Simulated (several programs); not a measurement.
# GeSi (wurtzite) from semi-empirical methods to plane-wave DFT

GeSi in the wurtzite structure, relaxed with r2SCAN in the unnamed code, was computed with several methods. The symmetry is P6_3mc (No. 186, hexagonal); conventional cell a = 3.906 Å, c = 6.448 Å, 21.30 Å³ an atom. Ge has 4 Si at 2.40–2.41 Å; Si has 4 Ge at 2.40–2.41 Å. Values at 0 K without nuclear motion; spin polarisation is off, and the phase may be a hypothetical one.

```
Ge Si
1.0
     3.90644    0.00000    0.00000
    -1.95322    3.38307    0.00000
     0.00000    0.00000    6.44781
Ge Si
2 2
Direct
  0.33333 0.66667 0.00040
  0.66667 0.33333 0.50040
  0.33333 0.66667 0.37460
  0.66667 0.33333 0.87460
```

Gaps and times are for a single point on this cell; volume and bulk modulus come from each method's own relaxation or energy curve at fixed shape, which is too stiff where a cell has free coordinates or axes. Times are rough, from shared hosts (Arm Neoverse V2). A double dagger marks a value from a curve with shape and coordinates held. A star marks a curve whose lowest point is an end point. PM6 (MOPAC), PM7 (MOPAC), GFN1-xTB (tblite), GFN2-xTB (tblite) treat a cluster of cells at its zone centre, which samples few k points: where these miss a band edge, the gap comes out too large for that reason alone. Gaps from k meshes are read at a limited set of points (mesh, symmetry points, PBE's band edges), so each method's own least gap may be somewhat smaller. Force fields have no electrons; where one was fitted to this phase, its volume and modulus reflect the fit. xTB and the PM methods were fitted mostly to molecules, and can miss a solid's gap by electronvolts. Minimal bases can be far off for gaps. Times of the plane-wave ladder aren't listed, since it ran on unlike processors and cards. GLLB-SC's gap includes the derivative discontinuity. G0W0 is at finite bands, cutoff and mesh. d marks a direct gap, i an indirect one (no mark: not told apart), a dash a value that wasn't computed or didn't pass its checks.

```tsv
method	kind	gap (eV)	own volume (Å³/atom)	bulk modulus (GPa)	atoms computed	processor time
PBEsol	semilocal	–	21.23	–	4	–
SiCGe.tersoff (LAMMPS)	force field	–	21.27	86‡	4	–
light PBE (260 eV and a coarse mesh)	light plane-wave	0.45 d	–	–	4	1.8 s
PBE/SZV (CP2K)	small basis	2.13 d	22.08‡	86‡	4	–
GFN1-xTB (tblite)	tight binding	0.35	23.51*‡	76*‡	cluster	–
LDA	semilocal	0.34 d	20.74	–	4	–
GFN2-xTB (tblite)	tight binding	1.74	20.44‡	81‡	cluster	–
PM7 (MOPAC)	semi-empirical	5.23	19.96‡	189‡	cluster	–
PBE/DZVP (CP2K)	small basis	0.46 i	22.12‡	74‡	4	–
PBE	semilocal	0.45 i	21.92	74‡	4	–
PBE/single zeta (GPAW)	small basis	0.74 d	–	–	4	–
PM6 (MOPAC)	semi-empirical	5.34	–	–	cluster	–
r2SCAN	semilocal	0.66 i	21.30	85‡	4	–
GLLB-SC (GPAW)	model potential	0.79	–	–	4	–
PBE+SOC	semilocal	0.39 i	–	–	4	–
PBE0	hybrid	1.62 i	–	–	4	–
HSE06	hybrid	0.97 i	21.37	–	4	–
r2SCANh	hybrid	1.07 i	–	–	4	–
Hartree-Fock	exact exchange	5.96 i	–	–	4	–
DDH-PBE0	hybrid	0.77 i	–	–	4	–
HSE06+SOC	hybrid	0.91 i	–	–	4	–
G0W0@LDA (140 eV screening cutoff)	many-body	0.81	–	–	4	–
G0W0@HSE06 (140 eV screening cutoff)	many-body	1.10	–	–	4	–
G0W0@PBE (220 eV screening cutoff)	many-body	0.91	–	–	4	–
```

Against HSE06 (0.97 eV) and with closed or daggered gaps left aside, the nearest gap at the points sampled is that of G0W0@PBE (220 eV screening cutoff) (-0.06 eV) and the farthest that of Hartree-Fock (+4.99 eV). HSE06 is only a yardstick of convenience, and nearness to it can be luck.

Volumes against r2SCAN's: PBEsol -0.4 %, SiCGe.tersoff (LAMMPS) -0.1 %, LDA -2.6 %, PBE +2.9 %, HSE06 +0.3 %.

Only the rows marked +SOC include spin-orbit coupling.
